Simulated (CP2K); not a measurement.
# SiCl3 (SMILES Cl[Si](Cl)Cl) at PM6

What is the vertical doublet–quartet gap of SiCl3 at PM6? 

The results are computed with CP2K 2026.2.

6 further runs of the same task are left out: 5 that didn't finish, 1 set aside as unsound or not needed. Runs told in other sessions of the task aren't counted.

**1. The system as given**

SiCl3 has 4 atoms, charge 0, and is taken as a doublet. As SMILES, `Cl[Si](Cl)Cl`. Geometry: relaxed at PBE0-D4/def2-TZVP.

Bond lengths: Cl1–Si2 2.043 Å, Si2–Cl3 2.043 Å, Si2–Cl4 2.043 Å. Angles: Cl1–Si2–Cl3 109.4°, Cl1–Si2–Cl4 109.4°, Cl3–Si2–Cl4 109.5°.

**2. The energy at PM6**

File qs.inp:

```
&GLOBAL
   PROJECT_NAME qs
   RUN_TYPE ENERGY
   PRINT_LEVEL MEDIUM
&END GLOBAL
&FORCE_EVAL
   METHOD QUICKSTEP
   &DFT
      MULTIPLICITY 2
      LSD T
      &QS
         METHOD PM6
         EPS_DEFAULT 1.0E-10
         &SE
            &COULOMB
               CUTOFF [angstrom] 50
               RC_RANGE [angstrom] 0
            &END COULOMB
            &EXCHANGE
               CUTOFF [angstrom] 50
               RC_RANGE [angstrom] 0
            &END EXCHANGE
         &END SE
      &END QS
      ! isolated system
      &POISSON
         PERIODIC NONE
         POISSON_SOLVER ANALYTIC
      &END POISSON
      &SCF
         SCF_GUESS ATOMIC
         EPS_SCF 1.0E-06
         MAX_SCF 80
         ADDED_MOS 2
         &DIAGONALIZATION
            ALGORITHM STANDARD
         &END DIAGONALIZATION
         &MIXING
            METHOD DIRECT_P_MIXING
            ALPHA 0.4
         &END MIXING
      &END SCF
      ! extra output
      &PRINT
         &MOMENTS
            PERIODIC F
            REFERENCE COM
            MAX_MOMENT 1
         &END MOMENTS
         &MO ON
            ENERGIES T
            OCCUPATION_NUMBERS T
            NDIGITS 6
            &EACH
               QS_SCF 0
            &END EACH
            ADD_LAST NUMERIC
         &END MO
         &HIRSHFELD OFF
         &END HIRSHFELD
      &END PRINT
   &END DFT
   &SUBSYS
      &CELL
         ABC 13.2 12 12.6
         PERIODIC NONE
      &END CELL
      &COORD
         Cl     4.990250     5.307350     7.594900
         Si     6.631150     6.288350     6.875400
         Cl     8.209750     4.995150     6.783800
         Cl     6.229050     7.004850     5.005100
      &END COORD
   &END SUBSYS
&END FORCE_EVAL
```

The run is started by

```
$ OMP_NUM_THREADS=1 cp2k.psmp qs.inp > qs.out
```

Log:

```text
CP2K| version string:                                       CP2K version 2026.2
[...]
 GLOBAL| Method name                                                        CP2K
[...]
 GLOBAL| Run type                                                         ENERGY
[...]
                             - Atoms:                                          4
[...]
                             - Spherical basis functions:                     36
[...]
 Number of electrons:                                                         13
[...]
     1 P_Mix/Diag. 0.40E+00    0.0     0.49067294       -28.7442982766 -2.87E+01
[...]
    16 DIIS/Diag.  0.58E-07    0.0     0.00000011       -30.8246417421 -2.11E-12
  *** SCF run converged in    16 steps ***
  Core-core repulsion energy [eV]:                           1025.08030787050211
  Core Hamiltonian energy [eV]:                             -1325.91700669482134
  Two-electron integral energy [eV]:                        -1075.88891971980479
  Electronic energy [eV]:                                   -1863.86146655472362
  Total energy [eV]:                                         -838.78115868422162
  Atomic reference energy [eV]:                               835.62800623300393
  Heat of formation [kcal/mol]:                               -72.71342868364759
[...]
 SE_DIPOLE| Moment [Debye]         -0.27755584      -0.93060689      -0.74251483
 SE_DIPOLE| Derivative [a.u.]       0.00000000       0.00000000       0.00000000
 ENERGY| Total FORCE_EVAL ( QS ) energy [hartree]            -30.824641742067307
[...]
```

It took 0.24 s on 1 thread of Arm Neoverse V1, shared host.

**3. The quartet**

File molecule.inp:

```
&FORCE_EVAL
  METHOD QS
  &DFT
    MULTIPLICITY 4
    LSD T
    &QS
      METHOD PM6
      EPS_DEFAULT 1.0E-10
      &SE
        &COULOMB
          CUTOFF [angstrom] 50
          RC_RANGE [angstrom] 0
        &END COULOMB
        &EXCHANGE
          CUTOFF [angstrom] 50
          RC_RANGE [angstrom] 0
        &END EXCHANGE
      &END SE
    &END QS
    &POISSON
      PERIODIC NONE
      POISSON_SOLVER ANALYTIC
    &END POISSON
    &SCF
      SCF_GUESS ATOMIC
      EPS_SCF 1.0E-06
      MAX_SCF 40
      &OT
        MINIMIZER CG
        PRECONDITIONER FULL_SINGLE_INVERSE
      &END OT
      &OUTER_SCF
        EPS_SCF 1.0E-06
        MAX_SCF 10
      &END OUTER_SCF
    &END SCF
    &PRINT
      &MOMENTS
        PERIODIC F
        REFERENCE COM
        MAX_MOMENT 1
      &END MOMENTS
      &MO_CUBES
        NLUMO 3
        NHOMO -1
        WRITE_CUBE F
      &END MO_CUBES
      &HIRSHFELD OFF
      &END HIRSHFELD
    &END PRINT
  &END DFT
  &SUBSYS
    &CELL
      ABC 13.2 12 12.6
      PERIODIC NONE
    &END CELL
    &COORD
      Cl     4.990250     5.307350     7.594900
      Si     6.631150     6.288350     6.875400
      Cl     8.209750     4.995150     6.783800
      Cl     6.229050     7.004850     5.005100
    &END COORD
  &END SUBSYS
&END FORCE_EVAL

&GLOBAL
  PROJECT_NAME molecule
  RUN_TYPE ENERGY
  PRINT_LEVEL MEDIUM
&END GLOBAL
```

The run is started by

```
$ OMP_NUM_THREADS=1 cp2k.psmp -i molecule.inp > molecule.out 2>&1
```

Log:

```text
CP2K| version string:                                       CP2K version 2026.2
[...]
 GLOBAL| Method name                                                        CP2K
[...]
 GLOBAL| Run type                                                         ENERGY
[...]
                             - Atoms:                                          4
[...]
                             - Spherical basis functions:                     36
[...]
 Number of electrons:                                                         14
[...]
     1 OT CG       0.80E-01    0.0     0.08427903       -29.2858235756 -2.93E+01
[...]
    35 OT CG       0.44E+00    0.0     0.00000069       -30.6414659236 -2.15E-10
  *** SCF run converged in    35 steps ***
  Core-core repulsion energy [eV]:                           1025.08030787050211
  Core Hamiltonian energy [eV]:                             -1300.87281460177610
  Two-electron integral energy [eV]:                        -1116.00836888603453
  Electronic energy [eV]:                                   -1858.87699904479359
  Total energy [eV]:                                         -833.79669117429148
  Atomic reference energy [eV]:                               835.62800623300393
  Heat of formation [kcal/mol]:                                42.23113185268087
[...]
 SE_DIPOLE| Moment [Debye]          3.44096373       1.49606264      -2.15182482
 SE_DIPOLE| Derivative [a.u.]       0.00000000       0.00000000       0.00000000
 *** WARNING in qs_scf_post_se.F:140 :: Printing of MO cube files not ***
 *** implemented for Semi-Empirical method.                           ***
 ENERGY| Total FORCE_EVAL ( QS ) energy [hartree]            -30.641465923586129
[...]
```

It took 3.3 s on 1 thread of Arm Neoverse V1, shared host.

**4. Results**

At PM6:

```
                                        quantity           value
                           doublet: total energy    -30.82464 Eh
                          doublet: dipole moment          1.22 D
     doublet: HOMO energy (highest over α and β)        -8.09 eV
      doublet: LUMO energy (lowest over α and β)        -2.46 eV
                      doublet: heat of formation  -72.7 kcal/mol
                           quartet: total energy    -30.64147 Eh
                          quartet: dipole moment          4.33 D
                      quartet: heat of formation   42.2 kcal/mol
vertical energy of the quartet above the doublet        4.984 eV
```

What this shows: At this shape the quartet lies 4.98 eV (481 kJ/mol) above the doublet.
